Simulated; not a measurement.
# TlAgS2: how the settings move a single-point run

How sensitive is a single-point run of TlAgS2 to its settings? A reference run comes first, then six runs with altered input. The cell is built on a prototype (ordering on zincblende) and needn't be the phase found in nature.

Computed with an electronic-structure code (reference: DFT, PBE, plane waves, PAW, unless a step's input says otherwise).

2 further runs of the same task are left out: 1 for a known fault of the program, 1 that didn't finish.

## Step 1: The structure to begin with

The structure is tetragonal, space group P-4m2 (No. 115). Conventional cell: a = 4.138 Å, b = 4.138 Å, c = 6.002 Å, α = 90.00°, β = 90.00°, γ = 90.00°. Around Ag (site symmetry -4m2) lie 4 S at 2.54 Å. S (site symmetry 2mm) is surrounded by 2 Ag at 2.54 Å and 2 Tl at 2.58 Å. Around Tl (site symmetry -4m2) lie 4 S at 2.58 Å.

Structure file:

```xyz
4
Lattice="4.1384 0.0000 0.0000 0.0000 4.1384 0.0000 0.0000 0.0000 6.0023" Properties=species:S:1:pos:R:3 pbc="T T T"
Ag    0.0000    0.0000    0.0000
S     0.0000    2.0692    1.4681
Tl    2.0692    2.0692    3.0012
S     2.0692    0.0000    4.5343
```

## Step 2: Baseline

Contents of input.yaml:

```yaml
crystal:
  lattice:
    - [4.1384416178, 0.0, 0.0]
    - [0.0, 4.1384416178, 0.0]
    - [0.0, 0.0, 6.0023381934]
  atoms:
    - { symbol: Ag, position: [0.0, 0.0, 0.0] }
    - { symbol: S, position: [0.0, 0.5, 0.244582852] }
    - { symbol: Tl, position: [0.5, 0.5, 0.5] }
    - { symbol: S, position: [0.5, 0.0, 0.755417148] }
kpoints:
  mp_grid: { grid: [4, 4, 4] }
hamiltonian:
  xc: pbe
scf:
  occupations: { method: fermi_dirac, width: 0.02 }
  n_extra_bands: 5
output:
  forces: true
  stress: true
  eigenvalues: true
```

Run with:

```bash
> dft run input.yaml --threads 4 --pin off --max-ram 3686MiB --backend cpu --events-out ev --progress --plain --runs-dir out
```

The log of the run, shortened:

```text
Warning: RAYON_NUM_THREADS=4 ignored (pool sized by the plan → 4); use --threads N
scf.n_extra_bands = 5 over 22 filled bands (N_el = 44.0): the run solves 27 bands
[...]
Pseudopotentials: kind: paw
Pseudopotential: Ag, paw, valence charge 19, recommended cutoff 420 eV (normal), Ag.paw
Pseudopotential: S, paw, valence charge 6, recommended cutoff 420 eV (normal), S.paw
Pseudopotential: Tl, paw, valence charge 13, recommended cutoff 420 eV (normal), Tl.paw
Functional definition: PBE
[...]
Crystal: 4 atoms, lattice volume = 102.800 Å³
Basis set: ecut = 420 eV, 1981 PW (Γ), exchange–correlation on 60×60×90 points (8 copies of the dense FFT grid, shifted against one another)
Bands: 27, of which v1, the nominal top of the filled ones, is band 22 counted from 1 (21 counted from 0)
Symmetry: 8 space group operations
Space group: P-4m2 (ITA 115), of the structure as read, at distance tolerance 4.7e-5 Å
k-points: 18 of 64 (time reversal used)
[...]
SCF iter   1: F=—  HF=-20839.354960 eV  |F-HF|=—  |Δ(HF+E_count)|=         —  Δρ=9.48e-4  dr2=1.08e-3  ethr=1.77e-3  ⟨swp⟩=6.2  Hψ=2149  notcnv=0
[...]
SCF iter   6: F=-20839.357419 eV  HF=-20839.357419 eV  |F-HF|=4.57e-9  |Δ(HF+E_count)|=   9.74e-8  Δρ=3.66e-6  dr2=1.55e-8  ethr=2.27e-10  ⟨swp⟩=7.0  Hψ=1977  notcnv=0
[...]
SCF converged after 6 iterations
Free energy (F): -20839.357419 eV
[...]
E sigma→0 (E₀):  -20839.356979 eV
Entropy (-TS):   -0.000880 eV (-0.220 meV/atom)
Fermi energy:    6.942317 eV
[...]
--- Forces (eV/Å), atoms counted from 1 ---
  atom   1  Ag     0.00000000     0.00000000     0.00000000
  atom   2  S     -0.00000000     0.00000000    -0.16414884
  atom   3  Tl    -0.00000000     0.00000000     0.00000000
  atom   4  S      0.00000000     0.00000000     0.16414884
[...]
--- Stress (GPa, compression-positive) ---
        1.747408       0.000000      -0.000000
        0.000000       1.747408       0.000000
       -0.000000       0.000000       1.552676
  P = ⅓ Tr σ = 1.6825 GPa (16.825 kbar)
--- Band table (eV; the first three rows and the last of 18) ---
  k-point 0: bands = ["-83.7305", "-47.2486", "-47.2486", "-47.2066", "-6.3640", "-6.0481", "-4.5266", "-4.5266", "-4.3959", "-4.2585", "-3.8023", "0.9787", "2.7728", "2.7728", "2.9258", "3.7668", "3.8866", "4.3230", "4.3230", "6.3982", "6.7367", "6.9422", "6.9422", "9.7630", "10.6547", [...]
[...]
```

Run time: 1.8 s. Hardware: 4 threads of Arm Neoverse V1, shared host; peak memory 0.37 GiB.

## Step 3: Changing settings: occupations.method tetrahedron, width left out

input.yaml: that of step 2 with these lines changed.

```diff
@@ -15,3 +15,3 @@
 scf:
-  occupations: { method: fermi_dirac, width: 0.02 }
+  occupations: { method: tetrahedron }
   n_extra_bands: 5
```

Run with:

```bash
> dft run input.yaml --threads 4 --pin off --max-ram 3686MiB --backend cpu --events-out ev --progress --plain --runs-dir out
```

The log of the run, shortened:

```text
Warning: output.forces, output.stress, relax.cell or npt_langevin: where a Kohn–Sham band that disperses or a degenerate level is filled in part under the method tetrahedron, the forces or the stress that this run publishes need not agree with its energy (scf.occupations.method in the [...]
Warning: RAYON_NUM_THREADS=4 ignored (pool sized by the plan → 4); use --threads N
scf.n_extra_bands = 5 over 22 filled bands (N_el = 44.0): the run solves 27 bands
[...]
[... 5 set-up lines as earlier in the session ...]
[...]
Crystal: 4 atoms, lattice volume = 102.800 Å³
Basis set: ecut = 420 eV, 1981 PW (Γ), exchange–correlation on 60×60×90 points (8 copies of the dense FFT grid, shifted against one another)
[...]
SCF iter   7: F=-20839.356551 eV  HF=-20839.356551 eV  |F-HF|=7.50e-8  |Δ(HF+E_count)|=   3.90e-7  Δρ=6.69e-6  dr2=9.25e-8  ethr=2.27e-10  ⟨swp⟩=3.9  Hψ=2252  notcnv=0
[...]
SCF converged after 7 iterations
Stability not checked: this state was not tested for a lower state beside it, because cold or Methfessel-Paxton smearing, or corrected tetrahedra, fill the levels in a way that the test cannot read (fill_not_monotonic; see scf.lower_state_search)
Free energy (F): -20839.356551 eV
[...]
E sigma→0 (E₀):  -20839.356551 eV
Fermi energy:    6.942296 eV
[...]
--- Forces (eV/Å), atoms counted from 1 ---
  atom   1  Ag     0.00000000     0.00000000     0.00000000
  atom   2  S      0.00000000     0.00000000    -0.16414554
  atom   3  Tl    -0.00000000     0.00000000     0.00000000
  atom   4  S      0.00000000     0.00000000     0.16414554
[...]
--- Stress (GPa, compression-positive) ---
        1.747162       0.000000      -0.000000
        0.000000       1.747162       0.000000
       -0.000000       0.000000       1.552435
  P = ⅓ Tr σ = 1.6823 GPa (16.823 kbar)
--- Band table (eV; the first three rows and the last of 18) ---
[... band rows left out ...]
[...]
```

Run time: 1.4 s. Hardware: 4 threads of Arm Neoverse V1, shared host; peak memory 0.37 GiB.

Changing the smearing hardly moves the energy: +0.1 meV/atom. Cost: 7 SCF cycles against 6.

## Step 4: Changing settings: symmetry.detect false

input.yaml: that of step 2 with these lines changed.

```diff
@@ -10,2 +10,3 @@
     - { symbol: S, position: [0.5, 0.0, 0.755417148] }
+  symmetry: { detect: false }
 kpoints:
```

Run with:

```bash
> dft run input.yaml --threads 4 --pin off --max-ram 3686MiB --backend cpu --events-out ev --progress --plain --runs-dir out
```

The log of the run, shortened:

```text
Warning: RAYON_NUM_THREADS=4 ignored (pool sized by the plan → 4); use --threads N
scf.n_extra_bands = 5 over 22 filled bands (N_el = 44.0): the run solves 27 bands
[...]
[... 5 set-up lines as earlier in the session ...]
[...]
Crystal: 4 atoms, lattice volume = 102.800 Å³
Basis set: ecut = 420 eV, 1981 PW (Γ), exchange–correlation on 60×60×90 points (8 copies of the dense FFT grid, shifted against one another)
Bands: 27, of which v1, the nominal top of the filled ones, is band 22 counted from 1 (21 counted from 0)
Symmetry: 1 space group operations
k-points: 36 of 64 (time reversal used)
[...]
SCF iter   1: F=—  HF=-20839.354998 eV  |F-HF|=—  |Δ(HF+E_count)|=         —  Δρ=9.47e-4  dr2=1.09e-3  ethr=1.77e-3  ⟨swp⟩=6.2  Hψ=4289  notcnv=0
[...]
SCF iter   6: F=-20839.357419 eV  HF=-20839.357419 eV  |F-HF|=4.95e-9  |Δ(HF+E_count)|=   9.59e-8  Δρ=3.65e-6  dr2=1.57e-8  ethr=2.27e-10  ⟨swp⟩=6.9  Hψ=3964  notcnv=0
[...]
SCF converged after 6 iterations
Free energy (F): -20839.357419 eV
[...]
E sigma→0 (E₀):  -20839.356979 eV
Entropy (-TS):   -0.000880 eV (-0.220 meV/atom)
Fermi energy:    6.942316 eV
[...]
--- Forces (eV/Å), atoms counted from 1 ---
  atom   1  Ag     0.00000011    -0.00000002     0.00000004
  atom   2  S     -0.00000005    -0.00000013    -0.16414852
  atom   3  Tl     0.00000023     0.00000009    -0.00000029
  atom   4  S     -0.00000024     0.00000004     0.16414892
[...]
--- Stress (GPa, compression-positive) ---
        1.747411       0.000000      -0.000000
        0.000000       1.747411      -0.000000
       -0.000000      -0.000000       1.552681
  P = ⅓ Tr σ = 1.6825 GPa (16.825 kbar)
--- Band table (eV; the first three rows and the last of 36) ---
[... band rows left out ...]
[...]
```

It took 2.3 s on 4 threads of Arm Neoverse V1, shared host; peak memory 0.4 GiB.

Energy and cycle count are those of the reference, so the change (use of symmetry) left the result and the number of cycles as they were.

## Step 5: Variant: occupations.method gaussian, occupations.width 0.001

input.yaml: that of step 2 with these lines changed.

```diff
@@ -15,3 +15,3 @@
 scf:
-  occupations: { method: fermi_dirac, width: 0.02 }
+  occupations: { method: gaussian, width: 0.001 }
   n_extra_bands: 5
```

Run with:

```bash
> dft run input.yaml --threads 4 --pin off --max-ram 3686MiB --backend cpu --events-out ev --progress --plain --runs-dir out
```

The log of the run, shortened:

```text
Warning: RAYON_NUM_THREADS=4 ignored (pool sized by the plan → 4); use --threads N
scf.n_extra_bands = 5 over 22 filled bands (N_el = 44.0): the run solves 27 bands
[...]
[... 5 set-up lines as earlier in the session ...]
[...]
Crystal: 4 atoms, lattice volume = 102.800 Å³
Basis set: ecut = 420 eV, 1981 PW (Γ), exchange–correlation on 60×60×90 points (8 copies of the dense FFT grid, shifted against one another)
Bands: 27, of which v1, the nominal top of the filled ones, is band 22 counted from 1 (21 counted from 0)
[... 2 set-up lines as earlier in the session ...]
[...]
SCF iter   1: F=—  HF=-20839.354109 eV  |F-HF|=—  |Δ(HF+E_count)|=         —  Δρ=9.48e-4  dr2=1.08e-3  ethr=1.77e-3  ⟨swp⟩=6.3  Hψ=2154  notcnv=0
[...]
SCF iter  10: F=-20839.356569 eV  HF=-20839.356569 eV  |F-HF|=1.49e-8  |Δ(HF+E_count)|=   4.60e-7  Δρ=5.09e-6  dr2=2.46e-8  ethr=2.27e-10  ⟨swp⟩=6.6  Hψ=2280  notcnv=0
[...]
SCF converged after 10 iterations
Free energy (F): -20839.356569 eV
[...]
E sigma→0 (E₀):  -20839.356560 eV
Entropy (-TS):   -0.000018 eV (-0.004 meV/atom)
Fermi energy:    6.942189 eV
[...]
--- Forces (eV/Å), atoms counted from 1 ---
  atom   1  Ag     0.00000000     0.00000000     0.00000000
  atom   2  S      0.00000000     0.00000000    -0.16413682
  atom   3  Tl    -0.00000000     0.00000000     0.00000000
  atom   4  S      0.00000000     0.00000000     0.16413682
[...]
--- Stress (GPa, compression-positive) ---
        1.747475       0.000000      -0.000000
        0.000000       1.747475       0.000000
       -0.000000       0.000000       1.552592
  P = ⅓ Tr σ = 1.6825 GPa (16.825 kbar)
--- Band table (eV; the first three rows and the last of 18) ---
[... band rows left out ...]
[...]
```

It took 1.7 s on 4 threads of Arm Neoverse V1, shared host; peak memory 0.37 GiB.

Changing the smearing leaves the energy as it was (+0.1 meV/atom). Cost: 10 SCF cycles against 6.

## Step 6: Changed: mixing.ndim 1

input.yaml: that of step 2 with these lines changed.

```diff
@@ -17,2 +17,4 @@
   n_extra_bands: 5
+  mixing: { ndim: 1 }
+  max_iter: 100
 output:
```

Run with:

```bash
> dft run input.yaml --threads 4 --pin off --max-ram 3686MiB --backend cpu --events-out ev --progress --plain --runs-dir out
```

The log of the run, shortened:

```text
Warning: RAYON_NUM_THREADS=4 ignored (pool sized by the plan → 4); use --threads N
scf.n_extra_bands = 5 over 22 filled bands (N_el = 44.0): the run solves 27 bands
[...]
[... 5 set-up lines as earlier in the session ...]
[...]
Crystal: 4 atoms, lattice volume = 102.800 Å³
Basis set: ecut = 420 eV, 1981 PW (Γ), exchange–correlation on 60×60×90 points (8 copies of the dense FFT grid, shifted against one another)
Bands: 27, of which v1, the nominal top of the filled ones, is band 22 counted from 1 (21 counted from 0)
[... 2 set-up lines as earlier in the session ...]
[...]
SCF iter  49: F=-20839.357419 eV  HF=-20839.357419 eV  |F-HF|=9.93e-10  |Δ(HF+E_count)|=  3.64e-12  Δρ=9.67e-7  dr2=1.24e-9  ethr=2.81e-12  ⟨swp⟩=1.7  Hψ=1677  notcnv=0
[...]
SCF converged after 49 iterations
Free energy (F): -20839.357419 eV
[...]
E sigma→0 (E₀):  -20839.356979 eV
Entropy (-TS):   -0.000880 eV (-0.220 meV/atom)
Fermi energy:    6.942287 eV
[...]
--- Forces (eV/Å), atoms counted from 1 ---
  atom   1  Ag     0.00000000     0.00000000     0.00000000
  atom   2  S      0.00000000     0.00000000    -0.16415284
  atom   3  Tl    -0.00000000     0.00000000     0.00000000
  atom   4  S      0.00000000     0.00000000     0.16415284
[...]
--- Stress (GPa, compression-positive) ---
        1.747339       0.000000      -0.000000
        0.000000       1.747339       0.000000
       -0.000000       0.000000       1.552568
  P = ⅓ Tr σ = 1.6824 GPa (16.824 kbar)
--- Band table (eV; the first three rows and the last of 18) ---
[... band rows left out ...]
[...]
```

Wall time 18 s (4 threads of Arm Neoverse V1, shared host); peak memory 0.43 GiB.

Same state: the changed mixing leaves the energy within 0.5 meV/atom. Cost: 49 SCF cycles against 6, 18 s against 1.8 s.

## Step 7: Variant: ecutwfc 200

input.yaml: that of step 2 with these lines changed.

```diff
@@ -21 +21,3 @@
   eigenvalues: true
+basis:
+  ecutwfc: 200
```

Run with:

```bash
> dft run input.yaml --threads 4 --pin off --max-ram 3686MiB --backend cpu --events-out ev --progress --plain --runs-dir out
```

The log of the run, shortened:

```text
Warning: basis.ecutwfc = 200 eV is below the records' recommended 420 eV, and the density's cutoff is lower with it unless basis.ecutrho_ratio is high enough to keep the records' density cutoff: compare with a run at a higher cutoff
Warning: RAYON_NUM_THREADS=4 ignored (pool sized by the plan → 4); use --threads N
scf.n_extra_bands = 5 over 22 filled bands (N_el = 44.0): the run solves 27 bands
[...]
[... 5 set-up lines as earlier in the session ...]
[...]
Crystal: 4 atoms, lattice volume = 102.800 Å³
Basis set: ecut = 200 eV, 673 PW (Γ), exchange–correlation on 40×40×60 points (8 copies of the dense FFT grid, shifted against one another)
Bands: 27, of which v1, the nominal top of the filled ones, is band 22 counted from 1 (21 counted from 0)
[...]
[... 1 set-up line as earlier in the session ...]
k-points: 18 of 64 (time reversal used)
[...]
SCF iter   1: F=—  HF=-20825.021298 eV  |F-HF|=—  |Δ(HF+E_count)|=         —  Δρ=7.71e-2  dr2=3.42e0  ethr=1.77e-3  ⟨swp⟩=6.5  Hψ=2110  notcnv=0
[...]
SCF iter   9: F=-20823.548887 eV  HF=-20823.548887 eV  |F-HF|=5.79e-9  |Δ(HF+E_count)|=   5.55e-8  Δρ=7.26e-6  dr2=2.96e-8  ethr=2.27e-10  ⟨swp⟩=8.3  Hψ=1891  notcnv=0
[...]
SCF converged after 9 iterations
Free energy (F): -20823.548887 eV
[...]
E sigma→0 (E₀):  -20823.548415 eV
Entropy (-TS):   -0.000945 eV (-0.236 meV/atom)
Fermi energy:    6.811580 eV
[...]
--- Forces (eV/Å), atoms counted from 1 ---
  atom   1  Ag     0.00000000     0.00000000     0.00000000
  atom   2  S      0.00000000     0.00000000    -0.05134950
  atom   3  Tl    -0.00000000     0.00000000     0.00000000
  atom   4  S      0.00000000     0.00000000     0.05134950
[...]
--- Stress (GPa, compression-positive) ---
        2.506686       0.000000      -0.000000
        0.000000       2.506686       0.000000
       -0.000000       0.000000       1.921157
  P = ⅓ Tr σ = 2.3115 GPa (23.115 kbar)
--- Band table (eV; the first three rows and the last of 18) ---
[... band rows left out ...]
[...]
```

Run time: 0.7 s. Hardware: 4 threads of Arm Neoverse V1, shared host; peak memory 0.32 GiB.

Changing the cutoff moves the energy by +3.95 eV/atom, and the pressure goes from 1.7 to 2.3 GPa and the largest force goes from 0.16 to 0.05 eV/Å. The lower cutoff gives the higher energy: the smaller basis describes the state less well. The log warns that the cutoff is under what these potentials recommend, so the shift is basis error. Cost: 9 SCF cycles against 6, 0.7 s against 1.8 s.

## Step 8: Changing settings: ecutwfc 600

input.yaml: that of step 2 with these lines changed.

```diff
@@ -21 +21,3 @@
   eigenvalues: true
+basis:
+  ecutwfc: 600
```

Run with:

```bash
> dft run input.yaml --threads 4 --pin off --max-ram 3686MiB --backend cpu --events-out ev --progress --plain --runs-dir out
```

The log of the run, shortened:

```text
Warning: RAYON_NUM_THREADS=4 ignored (pool sized by the plan → 4); use --threads N
scf.n_extra_bands = 5 over 22 filled bands (N_el = 44.0): the run solves 27 bands
[...]
[... 5 set-up lines as earlier in the session ...]
[...]
Crystal: 4 atoms, lattice volume = 102.800 Å³
Basis set: ecut = 600 eV, 3451 PW (Γ), exchange–correlation on 72×72×96 points (8 copies of the dense FFT grid, shifted against one another)
Bands: 27, of which v1, the nominal top of the filled ones, is band 22 counted from 1 (21 counted from 0)
[... 2 set-up lines as earlier in the session ...]
[...]
SCF iter   1: F=—  HF=-20839.360058 eV  |F-HF|=—  |Δ(HF+E_count)|=         —  Δρ=1.01e-3  dr2=1.09e-3  ethr=1.77e-3  ⟨swp⟩=6.3  Hψ=2180  notcnv=0
[...]
SCF iter   6: F=-20839.362320 eV  HF=-20839.362320 eV  |F-HF|=1.27e-8  |Δ(HF+E_count)|=   1.04e-7  Δρ=4.62e-6  dr2=2.29e-8  ethr=2.27e-10  ⟨swp⟩=7.4  Hψ=2123  notcnv=0
[...]
SCF converged after 6 iterations
Free energy (F): -20839.362320 eV
[...]
E sigma→0 (E₀):  -20839.361880 eV
Entropy (-TS):   -0.000880 eV (-0.220 meV/atom)
Fermi energy:    6.941847 eV
[...]
--- Forces (eV/Å), atoms counted from 1 ---
  atom   1  Ag     0.00000000     0.00000000     0.00000000
  atom   2  S      0.00000000     0.00000000    -0.16342107
  atom   3  Tl     0.00000000     0.00000000     0.00000000
  atom   4  S      0.00000000     0.00000000     0.16342107
[...]
--- Stress (GPa, compression-positive) ---
        1.743593       0.000000      -0.000000
        0.000000       1.743593       0.000000
       -0.000000       0.000000       1.548626
  P = ⅓ Tr σ = 1.6786 GPa (16.786 kbar)
--- Band table (eV; the first three rows and the last of 18) ---
[... band rows left out ...]
[...]
```

Run time: 1.9 s. Hardware: 4 threads of Arm Neoverse V1, shared host; peak memory 0.44 GiB.

Changing the cutoff moves the energy by -1.2 meV/atom. More plane waves (600 against 420 eV) lower the energy, so the reference carries about that much basis error.

## Step 9: All runs together

```csv
run,ending,energy change,pressure (GPa),gap (eV),force (eV/Å),cycles,time
reference,converged,0,1.7,0.00,0.16,6,1.8 s
"1: occupations.method tetrahedron, width left out",converged,+0.1 meV/atom (σ→0),1.7,0.00,0.16,7,1.4 s
2: symmetry.detect false,converged,0.0 meV/atom,1.7,0.00,0.16,6,2.3 s
"3: occupations.method gaussian, occupations.width 0.001",converged,+0.1 meV/atom (σ→0),1.7,0.00,0.16,10,1.7 s
4: mixing.ndim 1,converged,0.0 meV/atom,1.7,0.00,0.16,49,18 s
5: ecutwfc 200,converged,+3.95 eV/atom,2.3,0.00,0.05,9,0.7 s
6: ecutwfc 600,converged,-1.2 meV/atom,1.7,0.00,0.16,6,1.9 s
```

Residual by cycle in the longest SCF loop of each run; runs are numbered as in the table. The quantity is the density residual dr2, in eV.

```csv
cycle,reference,run 1,run 2,run 3,run 4,run 5,run 6
1,0.00108,0.00108,0.00109,0.00108,0.00108,3.42,0.00109
5,3.9e-7,7.6e-6,3.9e-7,1.9e-5,8.9e-4,0.00151,4.0e-7
10,-,-,-,2.5e-8,0.0133,-,-
14,-,-,-,-,0.237,-,-
18,-,-,-,-,3.45,-,-
23,-,-,-,-,26.8,-,-
27,-,-,-,-,31.9,-,-
32,-,-,-,-,85.2,-,-
36,-,-,-,-,99.1,-,-
40,-,-,-,-,171,-,-
45,-,-,-,-,1.4e-5,-,-
49,-,-,-,-,1.2e-9,-,-
```

**Reading.** Run 5 ran under the cutoff that the potentials recommend, as the log warns, so basis error is mixed into its values, and swamps them where the cutoff is far short. Of the variants the dearest is «mixing.ndim 1» (18 s), the cheapest «ecutwfc 200» (0.7 s), on a shared host.
